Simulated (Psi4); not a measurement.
# CrO3 (chromic anhydride) at TPSSh/def2-SVP

What is the vertical ionisation energy of CrO3 (chromic anhydride) at TPSSh/def2-SVP? 

The calculation is run with Psi4 1.11.

18 further runs of the same task are left out: 16 that didn't finish, 2 set aside as unsound or not needed.

## (1) The molecule

The species is CrO3 (4 atoms), meant as a singlet with charge 0. As SMILES, `[O]=[Cr](=[O])=[O]`. Geometry: relaxed at PBE0-D4/def2-TZVP.

Bond lengths: O1–Cr2 1.563 Å, Cr2–O3 1.563 Å, Cr2–O4 1.563 Å. Angles: O1–Cr2–O3 115.3°, O1–Cr2–O4 115.3°, O3–Cr2–O4 115.3°.

## (2) A single-point energy at TPSSh/def2-SVP

input.dat reads:

```
memory 1600 MB

molecule {
  O     -1.163680    -0.584640     0.796540
  Cr     0.035750     0.194420     0.166920
  O      1.408990    -0.550380     0.205610
  O     -0.281060     0.940610    -1.169070
  symmetry c1
  no_reorient
  no_com
}

set {
  basis                def2-SVP
  puream               true
  e_convergence        1e-09
  d_convergence        1e-08
  scf_type             pk
  dft_radial_points    99
  dft_spherical_points 590
}

energy_value, wavefunction = energy("tpssh", return_wfn=True)
oeprop(wavefunction, "LOWDIN_CHARGES", "MULLIKEN_CHARGES", "WIBERG_LOWDIN_INDICES")
print_variables()
```

Started as:

```sh
psi4 -i input.dat -o output.dat -n 1
```

output.dat:

```text
[...]
  Running in c1 symmetry.
[...]
  Nuclear repulsion =  233.538852944693843
[...]
  Multiplicity = 1
[...]
  Nalpha       = 24
  Nbeta        = 24
[...]
    Number of basis functions: 73
[...]
   @RKS iter   1: -1269.14189658490477   -1.26574e-01   2.02141e-02 ADIIS/DIIS
[...]
   @RKS iter  14: -1269.84261321106283   -4.77485e-12   3.22777e-09 DIIS
[...]
    Orbital Energies [Eh]
    ---------------------
    Doubly Occupied:
       1A   -215.730383     2A    -24.796987     3A    -21.072526
       4A    -21.071956     5A    -21.071956     6A    -19.115226
       7A    -19.115222     8A    -19.115220     9A     -3.003439
      10A     -1.960345    11A     -1.960343    12A     -1.949708
      13A     -0.926469    14A     -0.904191    15A     -0.904189
      16A     -0.446304    17A     -0.446303    18A     -0.415630
      19A     -0.415626    20A     -0.409896    21A     -0.349926
      22A     -0.332087    23A     -0.332086    24A     -0.305988
[...]
  @RKS Final Energy: -1269.84261321106283
   => Energetics <=
    Nuclear Repulsion Energy =            233.5388529446938435
    One-Electron Energy =               -2208.8638804182501190
    Two-Electron Energy =                 772.4806882897039486
    DFT Exchange-Correlation Energy =     -66.9982740272104422
    Empirical Dispersion Energy =           0.0000000000000000
    VV10 Nonlocal Energy =                  0.0000000000000000
    Total Energy =                      -1269.8426132110628259
[...]
 Multipole Moments:
 ------------------------------------------------------------------------------------
     Multipole            Electronic (a.u.)      Nuclear  (a.u.)        Total (a.u.)
 ------------------------------------------------------------------------------------
 L = 1.  Multiply by 2.5417464519 to convert [e a0] to [Debye]
 Dipole X            :         -0.9293201            1.0809233            0.1516033
 Dipole Y            :         -5.0540760            5.8785600            0.8244840
 Dipole Z            :         -4.3390405            5.0469294            0.7078888
 Magnitude           :                                                    1.0972074
[...]
  Mulliken Charges: (a.u.)
   Center  Symbol    Alpha    Beta     Spin     Total
       1     O     4.18464  4.18464  0.00000 -0.36928
       2    CR    11.44607 11.44607  0.00000  1.10786
       3     O     4.18464  4.18464  0.00000 -0.36929
       4     O     4.18464  4.18464  0.00000 -0.36929
   Total alpha = 24.00000, Total beta = 24.00000, Total charge = -0.00000
  Lowdin Charges: (a.u.)
   Center  Symbol    Alpha    Beta     Spin     Total
       1     O     4.04865  4.04865  0.00000 -0.09731
       2    CR    11.85403 11.85403  0.00000  0.29195
[...]
```

Wall time 13 s (1 thread of Intel Xeon 6975P-C (Granite Rapids), shared host); peak memory 0.78 GiB.

## (3) The doublet cation: energy and gradient at UTPSSh/def2-SVP

job.py reads:

```python
import psi4

psi4.set_memory(1600000000)
psi4.set_num_threads(1)
psi4.set_output_file('output.dat', False)

molecule = psi4.geometry("""
1 2
O
Cr 1 1.562686
O 2 1.562694 1 115.27129
O 2 1.562702 1 115.27115 3 138.15107
symmetry c1
no_reorient
no_com
""")

psi4.set_options({
    'basis': 'def2-SVP',
    'reference': 'uks',
    'puream': True,
    'e_convergence': 1e-09,
    'd_convergence': 1e-08,
    'scf_type': 'pk',
    'dft_radial_points': 99,
    'dft_spherical_points': 590,
    'maxiter': 100,
})

E = psi4.gradient('tpssh')
print('gradient / Eh bohr^-1')
print(E.np.round(6))
```

Started as:

```sh
python job.py
```

output.dat:

```text
[...]
  Running in c1 symmetry.
[...]
  Nuclear repulsion =  233.538852416399806
[...]
  Multiplicity = 2
[...]
  Nalpha       = 24
  Nbeta        = 23
[...]
    Number of basis functions: 73
[...]
   @UKS iter   1: -1268.73266620190088    2.82656e-01   2.07582e-02 DIIS/ADIIS
[...]
   @UKS iter  25: -1269.41503348441211   -9.09495e-13   4.56335e-09 DIIS
[...]
   @S^2 Observed:                8.099507148E-01
[...]
    Orbital Energies [Eh]
    ---------------------
    Alpha Occupied:
       1A   -216.034712     2A    -25.098339     3A    -21.374746
       4A    -21.373447     5A    -21.373446     6A    -19.455327
       7A    -19.455315     8A    -19.455305     9A     -3.301022
      10A     -2.259239    11A     -2.259238    12A     -2.244112
      13A     -1.255115    14A     -1.233097    15A     -1.233083
      16A     -0.762824    17A     -0.762815    18A     -0.719889
      19A     -0.719885    20A     -0.713396    21A     -0.658639
      22A     -0.654365    23A     -0.654222    24A     -0.654218
    Alpha Virtual:
      25A     -0.487677    26A     -0.456853    27A     -0.456847
[...]
  @UKS Final Energy: -1269.41503348441211
   => Energetics <=
    Nuclear Repulsion Energy =            233.5388524163998056
    One-Electron Energy =               -2194.0294361888163621
    Two-Electron Energy =                 757.6928209346174299
    DFT Exchange-Correlation Energy =     -66.6172706466128801
    Empirical Dispersion Energy =           0.0000000000000000
    VV10 Nonlocal Energy =                  0.0000000000000000
    Total Energy =                      -1269.4150334844121062
[...]
 Multipole Moments:
 ------------------------------------------------------------------------------------
     Multipole            Electronic (a.u.)      Nuclear  (a.u.)        Total (a.u.)
 ------------------------------------------------------------------------------------
 L = 1.  Multiply by 2.5417464519 to convert [e a0] to [Debye]
 Dipole X            :         -1.3577360            0.5642442           -0.7934918
 Dipole Y            :          0.5191958           -0.2157347            0.3034611
 Dipole Z            :          0.3290881           -0.1367167            0.1923714
 Magnitude           :                                                    0.8710480
[...]
  -Total Gradient:
     Atom            X                  Y                   Z
    ------   -----------------  -----------------  -----------------
       1       -0.010630564140     0.004115929121     0.017501878385
       2        0.040960991508    -0.015648818575    -0.009907305258
       3       -0.010662567236     0.017605097190    -0.003802086372
       4       -0.019697150466    -0.006041945816    -0.003807624479
[...]
```

Standard output:

```text
gradient / Eh bohr^-1
[[-0.010631  0.004116  0.017502]
 [ 0.040961 -0.015649 -0.009907]
 [-0.010663  0.017605 -0.003802]
 [-0.019697 -0.006042 -0.003808]]
```

It took 37 s on 1 thread of Intel Xeon 6975P-C (Granite Rapids), shared host; peak memory 0.77 GiB.

## (4) What came out

At TPSSh/def2-SVP:

| quantity | value |
| --- | --- |
| singlet CrO3: total energy | -1269.84261 Eh |
| singlet CrO3: dipole moment | 2.79 D |
| singlet CrO3: HOMO energy | -8.33 eV |
| singlet CrO3: LUMO energy | -5.60 eV |
| singlet CrO3: HOMO–LUMO gap | 2.73 eV |
| doublet cation: total energy | -1269.41503 Eh |
| doublet cation: HOMO energy (highest over α and β) | -16.67 eV |
| doublet cation: LUMO energy (lowest over α and β) | -14.91 eV |
| doublet cation: ⟨S²⟩ | 0.810 |
| doublet cation: largest force on an atom | 2.312 eV/Å |
| vertical ionisation energy (to the doublet cation) | 11.635 eV |

In words: Removing an electron at fixed nuclei costs 11.64 eV (1123 kJ/mol). −ε(HOMO) before ionisation, 8.33 eV, is 3.31 eV below this ionisation energy. Mulliken charges (singlet CrO3) run from -0.37 on O3 to +1.11 on Cr2.
